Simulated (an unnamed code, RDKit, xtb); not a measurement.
**Isomers of C3H10N2Si2, a sample narrowed down**

A sample of isomers of C3H10N2Si2 is drawn. Aim: find which of them has the lowest free energy at 298.15 K, then its properties. The sample is small against all isomers, and the most stable one of this formula need not be in it.

The funnel: GFN2-xTB relaxations, single points with a density functional, relaxations at r2SCAN-D4/def2-SVP, harmonic vibrations (at GFN2-xTB), and a last energy at a higher level. All values are calculated.

## (1) Possible bonding patterns

Isomers were taken from a list of plausible structures; this is a sample, not all of them. That gives 14 candidates.

Candidates are built by distance geometry, with a force field where one applies, in up to four conformers (letters a to d).

## (2) Cheap relaxation of all starts

All 53 starts are relaxed the same way. One of them, c229c (taken from a list of plausible isomers, embedded by distance geometry and MMFF94), in full:

File start.xyz:

```xyz
17
c229c
C     -1.429027     0.073136    -0.094040
C     -0.434157     1.143701    -1.979881
C      1.519384     3.365775    -0.265721
N     -0.641304     1.224090    -0.518638
N      2.106690     4.201480    -0.773752
Si     0.569945     1.902720     0.530581
Si    -0.277551     2.780262     2.527354
H     -1.794625     0.166487     0.958466
H     -2.299643    -0.101484    -0.697003
H     -0.782666    -0.855281    -0.128123
H     -0.061840     2.121847    -2.385916
H     -1.355036     0.927378    -2.470419
H      0.308024     0.328922    -2.174503
H      1.488847     0.782028     0.814532
H     -1.193088     3.982927     2.228086
H      0.808410     3.295425     3.397039
H     -1.051979     1.736305     3.240302
```

Command:

```console
$ xtb start.xyz --gfn 2 --opt
```

The program printed (excerpt; [...] marks lines left out):

```text
* xtb version 6.7.1
[...]
          :  # basis functions                  50          :
[...]
          :  # electrons                        40          :
[...]
          :  Hamiltonian                  GFN2-xTB          :
[...]
          :  net charge                          0          :
          :  unpaired electrons                  0          :
[...]
   *** convergence criteria satisfied after 14 iterations ***
[...]
   *** GEOMETRY OPTIMIZATION CONVERGED AFTER 31 ITERATIONS ***
[...]
   *** convergence criteria satisfied after 3 iterations ***
[...]
         ::                     SUMMARY                     ::
         :::::::::::::::::::::::::::::::::::::::::::::::::::::
         :: total energy             -20.782445082413 Eh    ::
         :: gradient norm              0.000555241642 Eh/a0 ::
         :: HOMO-LUMO gap              3.482150422613 eV    ::
         ::.................................................::
         :: SCC energy               -21.080230364796 Eh    ::
         :: -> isotropic ES            0.032797414705 Eh    ::
         :: -> anisotropic ES          0.004364790757 Eh    ::
         :: -> anisotropic XC          0.024379556410 Eh    ::
         :: -> dispersion             -0.013290232571 Eh    ::
         :: repulsion energy           0.297785282382 Eh    ::
         :: add. restraining           0.000000000000 Eh    ::
         :: total charge              -0.000000000000 e     ::
         :::::::::::::::::::::::::::::::::::::::::::::::::::::
[...]
        20        2.0000           -0.3678307             -10.0092 (HOMO)
        21                         -0.2398641              -6.5270 (LUMO)
[...]
     #   Z          covCN         q      C6AA      α(0)
     1   6 C        3.739    -0.027    21.138     6.560
     2   6 C        3.738    -0.026    21.116     6.557
     3   6 C        1.789    -0.011    31.514     9.073
     4   7 N        2.636    -0.258    26.698     7.674
     5   7 N        0.911    -0.222    25.841     7.352
     6  14 Si       3.635     0.414    99.800    19.162
     7  14 Si       3.698     0.374   100.335    19.185
     8   1 H        0.925     0.028     2.615     2.529
     9   1 H        0.924     0.037     2.489     2.467
    10   1 H        0.924     0.022     2.698     2.569
    11   1 H        0.925     0.038     2.470     2.458
    12   1 H        0.924     0.036     2.509     2.477
    13   1 H        0.924     0.022     2.707     2.573
    14   1 H        0.912    -0.083     5.015     3.503
[...]
     #   Z sym  total        # sym  WBO       # sym  WBO       # sym  WBO
 ---------------------------------------------------------------------------
     1   6 C    3.986 --     4 N    1.037     8 H    0.987    10 H    0.978
                             9 H    0.977
     2   6 C    3.983 --     4 N    1.031    11 H    0.987    13 H    0.979
                            12 H    0.978
     3   6 C    3.865 --     5 N    2.921     6 Si   0.842
     4   7 N    3.317 --     6 Si   1.117     1 C    1.037     2 C    1.031
     5   7 N    3.022 --     3 C    2.921
     6  14 Si   3.776 --     4 N    1.117    14 H    0.870     3 C    0.842
                             7 Si   0.803
     7  14 Si   3.640 --    16 H    0.906    17 H    0.901    15 H    0.900
                             6 Si   0.803
     8   1 H    0.999 --     1 C    0.987
     9   1 H    0.998 --     1 C    0.977
[...]
molecular dipole:
                 x           y           z       tot (Debye)
 q only:       -0.452      -0.885       0.490
   full:       -0.701      -1.394       0.547       4.204
molecular quadrupole (traceless):
[...]
          | TOTAL ENERGY              -20.782445082413 Eh   |
          | GRADIENT NORM               0.000555241642 Eh/α |
          | HOMO-LUMO GAP               3.482150422613 eV   |
           -------------------------------------------------
[...]
```

## (3) The minima found

53 of the 53 relaxations converged; 3 ended on a minimum already found. 50 distinct structures remain, the lowest 22 here:

| label | start | SMILES after | spin | energy (kcal/mol) |
| --- | --- | --- | --- | --- |
| c039b | drawn | C=C1CN([SiH3])[Si@@H]1N | singlet | 0.0 |
| c039a | drawn | C=C1CN([SiH3])[Si@@H]1N | singlet | 0.0 |
| c968c | drawn | N=C[C@H]1C[SiH2]N[SiH2]1 | singlet | 0.5 |
| c968d | drawn | N=C[C@H]1C[SiH2]N[SiH2]1 | singlet | 0.6 |
| c968a | drawn | N=C[C@H]1C[SiH2]N[SiH2]1 | singlet | 1.8 |
| c968b | drawn | N=C[C@H]1C[SiH2]N[SiH2]1 | singlet | 1.9 |
| c614a | drawn | CN[SiH2][C@H]([SiH3])C#N | singlet | 19.8 |
| c614d | drawn | CN[SiH2][C@H]([SiH3])C#N | singlet | 20.3 |
| c614c | drawn | CN[SiH2][C@H]([SiH3])C#N | singlet | 21.9 |
| c614b | drawn | CN[SiH2][C@H]([SiH3])C#N | singlet | 21.9 |
| c950c | drawn | C[Si@@H](N)[C@H]([SiH3])C#N | singlet | 23.6 |
| c950a | drawn | C[Si@@H](N)[C@H]([SiH3])C#N | singlet | 25.0 |
| c950b | drawn | C[Si@@H](N)[C@H]([SiH3])C#N | singlet | 25.5 |
| c950d | drawn | C[Si@@H](N)[C@H]([SiH3])C#N | singlet | 26.2 |
| c716b | drawn | N#C[SiH2]NCC[SiH3] | singlet | 27.0 |
| c453c | drawn | N#C[SiH2]CCN[SiH3] | singlet | 27.1 |
| c453d | drawn | N#C[SiH2]CCN[SiH3] | singlet | 27.3 |
| c453b | drawn | N#C[SiH2]CCN[SiH3] | singlet | 27.6 |
| c118c | drawn | N[SiH2]N([SiH3])C1C=C1 | singlet | 27.9 |
| c716a | drawn | N#C[SiH2]NCC[SiH3] | singlet | 28.2 |
| c453a | drawn | N#C[SiH2]CCN[SiH3] | singlet | 28.3 |
| c118d | drawn | N[SiH2]N([SiH3])C1C=C1 | singlet | 28.4 |

## (4) Screening with a density functional

A choice of the minima (the low ones first, few conformers of a pattern, up to a cap) and the lowest that fell apart get a single point at r2SCAN-D4/def2-SVP on the tight-binding geometry, and one at HF/STO-3G for comparison. The lowest singlets are also tried as triplets at the same geometry (label ending in t). Within 30 kcal/mol but not screened, among others: c968a, c968b, c614c, c614b, c950b, c950d, c453b, c453a, c716d, c118b. The first, c039b:

File input.yaml:

```yaml
crystal:
  periodic: [false, false, false]
  atoms:
    - {symbol: C, position_ang: [-2.232287, 2.090384, 0.323335]}
    - {symbol: C, position_ang: [-1.277919, 1.254283, -0.033946]}
    - {symbol: C, position_ang: [0.098812, 1.542637, -0.566753]}
    - {symbol: N, position_ang: [0.502652, 0.155656, -0.802954]}
    - {symbol: "N", position_ang: [-1.989981, -1.519227, -1.153388]}
    - {symbol: Si, position_ang: [2.034821, -0.280964, -1.442875]}
    - {symbol: Si, position_ang: [-0.941348, -0.598928, -0.152553]}
    - {symbol: H, position_ang: [-3.182640, 1.736154, 0.686876]}
    - {symbol: H, position_ang: [-2.110334, 3.163004, 0.269010]}
    - {symbol: H, position_ang: [0.745518, 2.040146, 0.163961]}
    - {symbol: H, position_ang: [0.105745, 2.135839, -1.487252]}
    - {symbol: H, position_ang: [2.216912, 0.371592, -2.748163]}
    - {symbol: H, position_ang: [3.116615, 0.155181, -0.548369]}
    - {symbol: H, position_ang: [2.003742, -1.737147, -1.571208]}
    - {symbol: H, position_ang: [-0.723070, -1.392139, 1.052550]}
    - {symbol: H, position_ang: [-2.289137, -1.146176, -2.040418]}
    - {symbol: H, position_ang: [-1.866428, -2.515633, -1.213398]}
basis:
  gaussian:
    orbitals: def2-SVP
hamiltonian:
  xc: r2scan
  dispersion: d4
scf:
  lower_state_search: off
```

Command:

```console
$ dft run input.yaml --threads 2 --pin off --max-ram 5220MiB --events-out events.jsonl --progress --plain --runs-dir runs
```

The program printed (excerpt; [...] marks lines left out):

```text
Warning: RAYON_NUM_THREADS=2 ignored (pool sized by the plan → 2); use --threads N
Functional definition: r2SCAN
  name "r2SCAN"
[...]
1790 factors; their error is unknown
[...]
mean field -21994.99167869 eV, -808.3010354509 hartree, gradient 6.9e-6 eV, S^2 0.000000; 0 other end points of the search recorded, 0 dependent functions left out
reference -21994.99169226 eV, -808.3010359497 hartree; 35, 35 occupied and 121, 121 virtual orbitals, 1790 factors
Total energy: -21995.11797665 eV, -808.3056768155 hartree
Checks for a lower state left out: stability, starts, cluster_reference, orbital_swaps, neighbouring_geometries, increment
```

Wall time 3.9 s (2 threads of Intel Xeon at 2.70GHz, shared host).

Relative energies in kcal/mol, each column from its lowest structure that stays in one piece:

| label | SMILES | spin | GFN2-xTB | HF/STO-3G | r2SCAN-D4/def2-SVP |
| --- | --- | --- | --- | --- | --- |
| c968c | N=C[C@H]1C[SiH2]N[SiH2]1 | singlet | 0.5 | 3.7 | 0.0 |
| c968d | N=C[C@H]1C[SiH2]N[SiH2]1 | singlet | 0.6 | 4.5 | 0.8 |
| c950c | C[Si@@H](N)[C@H]([SiH3])C#N | singlet | 23.6 | 0.3 | 3.2 |
| c950a | C[Si@@H](N)[C@H]([SiH3])C#N | singlet | 25.0 | 0.0 | 3.7 |
| c039b | C=C1CN([SiH3])[Si@@H]1N | singlet | 0.0 | 21.5 | 7.5 |
| c039a | C=C1CN([SiH3])[Si@@H]1N | singlet | 0.0 | 22.2 | 7.7 |
| c453c | N#C[SiH2]CCN[SiH3] | singlet | 27.1 | 5.3 | 22.1 |
| c614d | CN[SiH2][C@H]([SiH3])C#N | singlet | 20.3 | 14.1 | 22.3 |
| c716a | N#C[SiH2]NCC[SiH3] | singlet | 28.2 | 4.3 | 22.5 |
| c453d | N#C[SiH2]CCN[SiH3] | singlet | 27.3 | 5.8 | 22.8 |
| c614a | CN[SiH2][C@H]([SiH3])C#N | singlet | 19.8 | 13.6 | 23.0 |
| c716b | N#C[SiH2]NCC[SiH3] | singlet | 27.0 | 6.2 | 24.1 |
| c118c | N[SiH2]N([SiH3])C1C=C1 | singlet | 27.9 | 75.8 | 45.9 |
| c118d | N[SiH2]N([SiH3])C1C=C1 | singlet | 28.4 | 78.1 | 49.0 |
| c968ct | N=C[C@H]1C[SiH2]N[SiH2]1 | triplet | – | – | 100.0 |
| c950ct | C[Si@@H](N)[C@H]([SiH3])C#N | triplet | – | – | 147.0 |

Measured from c968c, GFN2-xTB misplaces c118d by 21 kcal/mol against r2SCAN-D4/def2-SVP, so minima dropped on its energies alone could hide the lowest isomer.

## (5) Refinement at r2SCAN-D4/def2-SVP

3 candidates are relaxed at r2SCAN-D4/def2-SVP (chosen among the lowest in one piece, one conformer a pattern). The first, c968c:

File input.yaml:

```yaml
crystal:
  periodic: [false, false, false]
  atoms:
    - {symbol: C, position_ang: [0.645052, 0.208238, 0.586537]}
    - {symbol: C, position_ang: [0.260918, 0.830385, -0.699544]}
    - {symbol: C, position_ang: [1.017156, 2.126226, -1.010041]}
    - {symbol: N, position_ang: [-0.066702, -0.460020, 1.381029]}
    - {symbol: "N", position_ang: [0.811925, 0.790885, -3.356331]}
    - {symbol: Si, position_ang: [0.947055, 2.457874, -2.880665]}
    - {symbol: Si, position_ang: [0.571867, -0.409093, -2.135780]}
    - {symbol: H, position_ang: [-1.043970, -0.543099, 1.098285]}
    - {symbol: H, position_ang: [1.691952, 0.308298, 0.866058]}
    - {symbol: H, position_ang: [-0.815779, 1.034613, -0.688430]}
    - {symbol: H, position_ang: [2.059713, 2.008343, -0.706171]}
    - {symbol: H, position_ang: [0.614876, 2.947478, -0.414545]}
    - {symbol: H, position_ang: [2.170728, 3.050172, -3.424423]}
    - {symbol: H, position_ang: [-0.239767, 3.216352, -3.293605]}
    - {symbol: H, position_ang: [0.893231, 0.524427, -4.321281]}
    - {symbol: H, position_ang: [1.760693, -1.239548, -1.926619]}
    - {symbol: H, position_ang: [-0.608018, -1.233684, -2.405324]}
basis:
  gaussian:
    orbitals: def2-SVP
relax:
  f_tol: 0.006
hamiltonian:
  xc: r2scan
  dispersion: d4
scf:
  lower_state_search: off
```

Command:

```console
$ dft run input.yaml --threads 2 --pin off --max-ram 5220MiB --events-out events.jsonl --progress --plain --runs-dir runs
```

The program printed (excerpt; [...] marks lines left out):

```text
Warning: RAYON_NUM_THREADS=2 ignored (pool sized by the plan → 2); use --threads N
[...]
[... 2 set-up lines as earlier in the session ...]
[...]
1790 factors; their error is unknown
[...]
mean field -21995.31580188 eV, -808.3129467587 hartree, gradient 4.3e-6 eV, S^2 0.000000; 0 other end points of the search recorded, 0 dependent functions left out
[...]
reference -21995.31581437 eV, -808.3129472177 hartree; 35, 35 occupied and 121, 121 virtual orbitals, 1790 factors
relax step   1: F+E_penalty+E_count = -21995.44432391 eV  Δ(F+E_penalty+E_count) = +0.000e0 eV  max|allowed force component| = 1.171e0 eV/Å  Δτ_max = 0.0000 Å  (21 SCF iters, accepted)
[...]
relax step   4: F+E_penalty+E_count = -21995.59953970 eV  Δ(F+E_penalty+E_count) = +1.336e-3 eV  max|allowed force component| = 3.499e-1 eV/Å  Δτ_max = 0.0557 Å  (21 SCF iters, rejected (line search))
[...]
Atom 8 at     1.700245     0.180467     0.862657 Å, force    -0.000081    -0.001563    -0.001080 eV/Å
Atom 9 at    -0.819732     0.968996    -0.736166 Å, force     0.000524    -0.001704     0.000590 eV/Å
Atom 10 at     2.110403     1.962057    -0.770292 Å, force    -0.000545    -0.000731     0.000731 eV/Å
Atom 11 at     0.679918     2.927622    -0.381899 Å, force     0.000019     0.000908    -0.000495 eV/Å
Atom 12 at     2.106742     3.168890    -3.409121 Å, force    -0.000835     0.000817    -0.000235 eV/Å
Atom 13 at    -0.295419     3.255123    -3.220299 Å, force     0.000901     0.000970    -0.000959 eV/Å
Atom 14 at     0.875970     0.536715    -4.410358 Å, force     0.000160    -0.000366    -0.000227 eV/Å
Atom 15 at     1.841946    -1.232721    -1.918715 Å, force     0.000468     0.000307    -0.000028 eV/Å
Atom 16 at    -0.522549    -1.336446    -2.403718 Å, force     0.000400    -0.000590    -0.000924 eV/Å
Dipole moment:    -0.017638     0.223329    -0.560567 e Å
Checks for a lower state left out: stability, starts, cluster_reference, orbital_swaps, neighbouring_geometries, increment
```

It took 56 s on 2 threads of Intel Xeon at 2.70GHz, shared host.

Energy change by step (eV): 0.0000, -0.1459, -0.1566, -0.1552, -0.1626, -0.1635, -0.1649, -0.1658, -0.1664, -0.1666, -0.1666, -0.1666, -0.1666.

After the run. Some bond lengths: C1–C2 1.501 Å, C2–C3 1.552 Å, C1–N4 1.274 Å, C3–Si6 1.894 Å, N5–Si6 1.749 Å, C2–Si7 1.917 Å, N5–Si7 1.743 Å, N4–H8 1.031 Å, C1–H9 1.109 Å, C2–H10 1.108 Å, C3–H11 1.107 Å, C3–H12 1.104 Å, Si6–H13 1.496 Å, Si6–H14 1.499 Å, N5–H15 1.016 Å, Si7–H16 1.498 Å. Some angles: C1–C2–C3 114.0°, C1–C2–Si7 112.4°, C3–C2–Si7 106.3°, C2–C1–N4 128.7°, C2–C3–Si6 108.5°, C3–Si6–N5 98.2°, Si6–N5–Si7 115.0°, C2–Si7–N5 98.6°, C1–C2–H10 108.7°, C3–C2–H10 109.8°.

## (6) Ranking at r2SCAN-D4/def2-SVP

| label | spin | r2SCAN-D4/def2-SVP (kcal/mol) | r2SCAN-D4/def2-SVP, relaxed (kcal/mol) | time |
| --- | --- | --- | --- | --- |
| c968c | singlet | 0.0 | 0.0 | 56 s |
| c950c | singlet | 3.2 | 4.4 | 54 s |
| c039b | singlet | 7.5 | 7.6 | 67 s |

c968c: Some bond lengths: C1–C2 1.501 Å, C2–C3 1.552 Å, C1–N4 1.274 Å, C3–Si6 1.894 Å, N5–Si6 1.749 Å, C2–Si7 1.917 Å, N5–Si7 1.743 Å, N4–H8 1.031 Å, C1–H9 1.109 Å, C2–H10 1.108 Å, C3–H11 1.107 Å, C3–H12 1.104 Å, Si6–H13 1.496 Å, Si6–H14 1.499 Å, N5–H15 1.016 Å, Si7–H16 1.498 Å. Some angles: C1–C2–C3 114.0°, C1–C2–Si7 112.4°, C3–C2–Si7 106.3°, C2–C1–N4 128.7°, C2–C3–Si6 108.5°, C3–Si6–N5 98.2°, Si6–N5–Si7 115.0°, C2–Si7–N5 98.6°, C1–C2–H10 108.7°, C3–C2–H10 109.8°.

c950c: Bond lengths: C2–C3 1.443 Å, C3–N5 1.167 Å, C1–Si6 1.869 Å, C2–Si6 1.923 Å, N4–Si6 1.727 Å, C2–Si7 1.910 Å, C1–H8 1.102 Å, C1–H9 1.102 Å, C1–H10 1.103 Å, Si6–H11 1.500 Å, N4–H12 1.016 Å, N4–H13 1.018 Å, C2–H14 1.107 Å, Si7–H15 1.493 Å, Si7–H16 1.489 Å, Si7–H17 1.491 Å. Some angles: C2–C3–N5 175.5°, C3–C2–Si6 107.1°, C3–C2–Si7 110.7°, Si6–C2–Si7 113.6°, C1–Si6–C2 111.5°, C1–Si6–N4 109.5°, C2–Si6–N4 105.2°, C3–C2–H14 109.3°, Si6–C2–H14 108.2°, Si7–C2–H14 107.9°.

c039b: Some bond lengths: C1–C2 1.336 Å, C2–C3 1.528 Å, C3–N4 1.487 Å, N4–Si6 1.733 Å, C2–Si7 1.887 Å, N4–Si7 1.762 Å, N5–Si7 1.712 Å, C1–H8 1.096 Å, C1–H9 1.099 Å, C3–H10 1.109 Å, C3–H11 1.109 Å, Si6–H12 1.500 Å, Si6–H13 1.499 Å, Si6–H14 1.493 Å, Si7–H15 1.495 Å, N5–H16 1.014 Å. Some angles: C1–C2–C3 129.3°, C1–C2–Si7 141.6°, C3–C2–Si7 89.1°, C2–C3–N4 98.2°, C3–N4–Si6 126.4°, C3–N4–Si7 95.3°, Si6–N4–Si7 138.3°, C2–Si7–N4 77.2°, C2–Si7–N5 122.7°, N4–Si7–N5 117.5°.

## (7) Harmonic analysis of the finalists

The lowest few in one piece go on as finalists. In this search the thermal terms come from GFN2-xTB at its own nearest minimum. The first, c968c:

File start.xyz:

```xyz
17
c968c
C      0.617323     0.171865     0.622830
C      0.272249     0.783314    -0.703526
C      1.039094     2.096283    -1.012833
N     -0.156974    -0.373684     1.474421
N      0.817720     0.787867    -3.427402
Si     0.914780     2.442830    -2.870566
Si     0.620724    -0.402324    -2.169045
H     -1.131511    -0.319006     1.143182
H      1.700245     0.180467     0.862657
H     -0.819732     0.968996    -0.736166
H      2.110403     1.962057    -0.770292
H      0.679918     2.927622    -0.381899
H      2.106742     3.168890    -3.409121
H     -0.295419     3.255123    -3.220299
H      0.875970     0.536715    -4.410358
H      1.841946    -1.232721    -1.918715
H     -0.522549    -1.336446    -2.403718
```

Command:

```console
$ xtb start.xyz --gfn 2 --ohess tight
```

The program printed (excerpt; [...] marks lines left out):

```text
* xtb version 6.7.1
[...]
          :  # basis functions                  50          :
[...]
          :  # electrons                        40          :
[...]
          :  Hamiltonian                  GFN2-xTB          :
[...]
          :  net charge                          0          :
          :  unpaired electrons                  0          :
[...]
   *** convergence criteria satisfied after 14 iterations ***
[...]
   *** GEOMETRY OPTIMIZATION CONVERGED AFTER 12 ITERATIONS ***
[...]
   *** convergence criteria satisfied after 3 iterations ***
[...]
         ::                     SUMMARY                     ::
         :::::::::::::::::::::::::::::::::::::::::::::::::::::
         :: total energy             -20.834615524863 Eh    ::
         :: gradient norm              0.000316247914 Eh/a0 ::
         :: HOMO-LUMO gap              3.719711083337 eV    ::
         ::.................................................::
         :: SCC energy               -21.103226451774 Eh    ::
         :: -> isotropic ES            0.052956008729 Eh    ::
         :: -> anisotropic ES          0.007335511991 Eh    ::
         :: -> anisotropic XC          0.011385037956 Eh    ::
         :: -> dispersion             -0.014209621430 Eh    ::
         :: repulsion energy           0.268610926911 Eh    ::
         :: add. restraining           0.000000000000 Eh    ::
         :: total charge               0.000000000000 e     ::
         :::::::::::::::::::::::::::::::::::::::::::::::::::::
[...]
        20        2.0000           -0.3569703              -9.7137 (HOMO)
        21                         -0.2202737              -5.9940 (LUMO)
[...]
molecular dipole:
                 x           y           z       tot (Debye)
 q only:        0.144       0.258      -1.333
   full:        0.036       0.451      -1.325       3.558
molecular quadrupole (traceless):
[...]
          | TOTAL ENERGY              -20.834615524866 Eh   |
          | TOTAL ENTHALPY            -20.700086931809 Eh   |
          | TOTAL FREE ENERGY         -20.744425782231 Eh   |
          | GRADIENT NORM               0.000315843514 Eh/α |
[...]
```

Hardware: 2 threads of Intel Xeon at 2.70GHz, shared host.

## (8) Thermal terms of the finalists

As xtb prints them, at 298.15 K, with its own treatment of low modes:

| label | SMILES | spin | lowest mode (cm⁻¹) | zero-point (kcal/mol) | G − E (kcal/mol) |
| --- | --- | --- | --- | --- | --- |
| c968c | N=C[C@H]1C[SiH2]N[SiH2]1 | singlet | 71 | 77.9 | 56.6 |
| c950c | C[Si@@H](N)[C@H]([SiH3])C#N | singlet | 41 | 75.6 | 52.6 |
| c039b | C=C1CN([SiH3])[Si@@H]1N | singlet | 70 | 76.4 | 54.1 |

(Continued in part 2 of 2.)
